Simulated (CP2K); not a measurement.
**GeH3F (fluorogermane): AM1**

What is the energy difference between two shapes of GeH3F (fluorogermane) at AM1? 

The results are computed with CP2K 2026.2.

3 further runs of the same task are left out: 1 that didn't finish, 2 set aside as unsound or not needed.

### 1 The molecule

GeH3F: 5 atoms, total charge 0, spin state singlet. SMILES: `[F][GeH3]`. Geometry: relaxed at PBE0-D4/def2-TZVP.

Bond lengths: F1–Ge2 1.742 Å, Ge2–H3 1.533 Å, Ge2–H4 1.533 Å, Ge2–H5 1.533 Å. Angles: F1–Ge2–H3 106.2°, F1–Ge2–H4 106.2°, F1–Ge2–H5 106.3°, H3–Ge2–H4 112.5°, H3–Ge2–H5 112.5°, H4–Ge2–H5 112.5°.

### 2 Energy and forces at AM1

mol.inp

```
&GLOBAL
    PROJECT_NAME mol
    RUN_TYPE ENERGY_FORCE
    PRINT_LEVEL MEDIUM
&END GLOBAL

&FORCE_EVAL
    METHOD QS
    &DFT
        CHARGE 0
        MULTIPLICITY 1
        ! Quickstep
        &QS
            METHOD AM1
            EPS_DEFAULT 1.0E-10
            &SE
                &COULOMB
                    CUTOFF [angstrom] 50
                    RC_RANGE [angstrom] 0
                &END COULOMB
                &EXCHANGE
                    CUTOFF [angstrom] 50
                    RC_RANGE [angstrom] 0
                &END EXCHANGE
            &END SE
        &END QS
        &POISSON
            PERIODIC NONE
            POISSON_SOLVER ANALYTIC
        &END POISSON
        &SCF
            SCF_GUESS ATOMIC
            EPS_SCF 1.0E-07
            MAX_SCF 80
            ADDED_MOS 2
            &DIAGONALIZATION
                ALGORITHM STANDARD
            &END DIAGONALIZATION
            &MIXING
                METHOD DIRECT_P_MIXING
                ALPHA 0.4
            &END MIXING
        &END SCF
        ! extra output
        &PRINT
            &MOMENTS
                PERIODIC F
                REFERENCE COM
                MAX_MOMENT 1
            &END MOMENTS
            &MO ON
                ENERGIES T
                OCCUPATION_NUMBERS T
                NDIGITS 6
                &EACH
                    QS_SCF 0
                &END EACH
                ADD_LAST NUMERIC
            &END MO
            &HIRSHFELD OFF
            &END HIRSHFELD
        &END PRINT
    &END DFT
    ! structure
    &SUBSYS
        ! vacuum box
        &CELL
            ABC [angstrom] 12.4 12.4 12.1
            PERIODIC NONE
        &END CELL
        &COORD
            F     -1.046500     0.474300     1.162200
            Ge     0.068200    -0.041600    -0.072800
            H      1.331000    -0.512000     0.658600
            H     -0.627800    -1.178000    -0.831200
            H      0.325100     1.183600    -0.958100
        &END COORD
        &TOPOLOGY
            &CENTER_COORDINATES
            &END CENTER_COORDINATES
        &END TOPOLOGY
    &END SUBSYS
    &PRINT
        &FORCES ON
        &END FORCES
    &END PRINT
&END FORCE_EVAL
```

Command:

```bash
$ OMP_NUM_THREADS=1 cp2k.psmp -i mol.inp > mol.out 2>&1
```

Output, cut to the lines that bear on the results:

```text
CP2K| version string:                                       CP2K version 2026.2
[...]
 GLOBAL| Method name                                                        CP2K
[...]
 GLOBAL| Run type                                                   ENERGY_FORCE
[...]
                             - Atoms:                                          5
[...]
                             - Spherical basis functions:                     11
[...]
 Number of electrons:                                                         14
[...]
     1 P_Mix/Diag. 0.40E+00    0.0     0.69019842       -20.3814479820 -2.04E+01
[...]
    16 DIIS/Diag.  0.47E-07    0.0     0.00000008       -22.3698874363 -5.36E-13
  *** SCF run converged in    16 steps ***
  Core-core repulsion energy [eV]:                            414.00030095051056
  Core Hamiltonian energy [eV]:                             -1001.86442035966252
  Two-electron integral energy [eV]:                          -41.70294889664302
  Electronic energy [eV]:                                   -1022.71589480798400
  Total energy [eV]:                                         -608.71559385747355
  Atomic reference energy [eV]:                               606.66664902632670
  Heat of formation [kcal/mol]:                               -47.24979402717490
[...]
 SE_DIPOLE| Moment [Debye]         -1.35073186       0.62479783       1.49680797
 SE_DIPOLE| Derivative [a.u.]       0.00000000       0.00000000       0.00000000
 ENERGY| Total FORCE_EVAL ( QS ) energy [hartree]            -22.369887436313171
 FORCES| Atomic forces [hartree/bohr]
 FORCES|   Atom     x               y               z               |f|
 FORCES|      1  1.02632941E-02 -4.74286546E-03 -1.13747096E-02   1.60378925E-02
 FORCES|      2 -9.72300894E-03  4.47583860E-03  1.07757056E-02   1.51883464E-02
 FORCES|      3  1.00946064E-03 -3.25708031E-04  1.44292397E-03   1.79084508E-03
 FORCES|      4 -1.34349020E-03 -1.11887856E-03 -3.46603693E-04   1.78241108E-03
 FORCES|      5 -2.06255616E-04  1.71161345E-03 -4.97316299E-04   1.79429248E-03
 FORCES| Sum     3.74700271E-16 -1.38777878E-16 -4.02455846E-16
 FORCES| Total atomic force                                       5.67124590E-16
[...]
```

It took 0.26 s on 1 thread of Arm Neoverse V1, shared host.

### 3 The distorted shape

gas.inp

```
&GLOBAL
  PROJECT_NAME gas
  RUN_TYPE ENERGY_FORCE
  PRINT_LEVEL MEDIUM
&END GLOBAL

&FORCE_EVAL
  METHOD QUICKSTEP
  &DFT
    CHARGE 0
    MULTIPLICITY 1
    &QS
      METHOD AM1
      EPS_DEFAULT 1.0E-10
      &SE
        &COULOMB
          CUTOFF [angstrom] 50
          RC_RANGE [angstrom] 0
        &END COULOMB
        &EXCHANGE
          CUTOFF [angstrom] 50
          RC_RANGE [angstrom] 0
        &END EXCHANGE
      &END SE
    &END QS
    &POISSON
      PERIODIC NONE
      POISSON_SOLVER ANALYTIC
    &END POISSON
    &SCF
      SCF_GUESS ATOMIC
      EPS_SCF 1.0E-07
      MAX_SCF 80
      ADDED_MOS 2
      &DIAGONALIZATION
        ALGORITHM STANDARD
      &END DIAGONALIZATION
      &MIXING
        METHOD DIRECT_P_MIXING
        ALPHA 0.4
      &END MIXING
    &END SCF
    &PRINT
      &MOMENTS
        PERIODIC F
        REFERENCE COM
        MAX_MOMENT 1
      &END MOMENTS
      &MO ON
        ENERGIES T
        OCCUPATION_NUMBERS T
        NDIGITS 6
        &EACH
          QS_SCF 0
        &END EACH
        ADD_LAST NUMERIC
      &END MO
      &HIRSHFELD OFF
      &END HIRSHFELD
    &END PRINT
  &END DFT
  &SUBSYS
    &CELL
      ABC [angstrom] 12.2 12.5 12.2
      PERIODIC NONE
    &END CELL
    &COORD
      F     -0.903376     0.495625     1.253803
      Ge     0.125223    -0.067708    -0.111450
      H      1.329105    -0.443656     0.577171
      H     -0.553145    -1.264384    -0.833013
      H      0.338714     1.271941    -0.937165
    &END COORD
    &TOPOLOGY
      &CENTER_COORDINATES
      &END CENTER_COORDINATES
    &END TOPOLOGY
  &END SUBSYS
  &PRINT
    &FORCES ON
    &END FORCES
  &END PRINT
&END FORCE_EVAL
```

Command:

```bash
$ OMP_NUM_THREADS=1 cp2k.psmp gas.inp > gas.out
```

Output, cut to the lines that bear on the results:

```text
CP2K| version string:                                       CP2K version 2026.2
[...]
 GLOBAL| Method name                                                        CP2K
[...]
 GLOBAL| Run type                                                   ENERGY_FORCE
[...]
                             - Atoms:                                          5
[...]
                             - Spherical basis functions:                     11
[...]
 Number of electrons:                                                         14
[...]
     1 P_Mix/Diag. 0.40E+00    0.0     0.69969587       -20.3997214686 -2.04E+01
[...]
    18 DIIS/Diag.  0.47E-07    0.0     0.00000007       -22.3621202993  3.55E-15
  *** SCF run converged in    18 steps ***
  Core-core repulsion energy [eV]:                            408.95353888515979
  Core Hamiltonian energy [eV]:                             -1001.05955382998570
  Two-electron integral energy [eV]:                          -32.79644873411674
  Electronic energy [eV]:                                   -1017.45777819704415
  Total energy [eV]:                                         -608.50423931188436
  Atomic reference energy [eV]:                               606.66664902632670
  Heat of formation [kcal/mol]:                               -42.37584203296371
[...]
 SE_DIPOLE| Moment [Debye]         -1.19439003       0.81240395       1.88892463
 SE_DIPOLE| Derivative [a.u.]       0.00000000       0.00000000       0.00000000
 ENERGY| Total FORCE_EVAL ( QS ) energy [hartree]            -22.362120299342010
 FORCES| Atomic forces [hartree/bohr]
 FORCES|   Atom     x               y               z               |f|
 FORCES|      1  2.17352847E-02 -1.64599190E-02 -3.52538273E-02   4.45666228E-02
 FORCES|      2 -4.46506169E-02  3.33119686E-02  1.70238644E-02   5.82509811E-02
 FORCES|      3  2.60562861E-02 -9.40574920E-03  1.21990293E-02   3.02690350E-02
 FORCES|      4 -8.95095395E-04  3.93183371E-03  2.37525471E-03   4.67999434E-03
 FORCES|      5 -2.24585851E-03 -1.13781342E-02  3.65567884E-03   1.21601729E-02
 FORCES| Sum    -2.77555756E-16  8.32667268E-17 -6.93889390E-17
 FORCES| Total atomic force                                       2.97968741E-16
[...]
```

It took 0.29 s on 1 thread of Arm Neoverse V1, shared host.

### 4 Outcome

Level: AM1.

```
                                                  quantity           value
                                 first shape: total energy    -22.36989 Eh
                                first shape: dipole moment          2.11 D
                                  first shape: HOMO energy       -11.42 eV
                                  first shape: LUMO energy         0.66 eV
                                first shape: HOMO–LUMO gap        12.08 eV
    first shape: heat of formation at this unrelaxed shape  -47.2 kcal/mol
                     first shape: largest force on an atom      0.825 eV/Å
                             distorted shape: total energy    -22.36212 Eh
                            distorted shape: dipole moment          2.38 D
                              distorted shape: HOMO energy       -11.43 eV
                              distorted shape: LUMO energy         0.56 eV
                            distorted shape: HOMO–LUMO gap        11.99 eV
distorted shape: heat of formation at this unrelaxed shape  -42.4 kcal/mol
                 distorted shape: largest force on an atom      2.995 eV/Å
                    energy change with the atoms displaced        0.211 eV
```

With the atoms displaced the energy rises by 0.21 eV (4.9 kcal/mol). The first shape isn't relaxed at this level, so the change isn't measured from a minimum. The largest force (first shape) is 0.82 eV/Å: the shape isn't a stationary point for this species at this level.
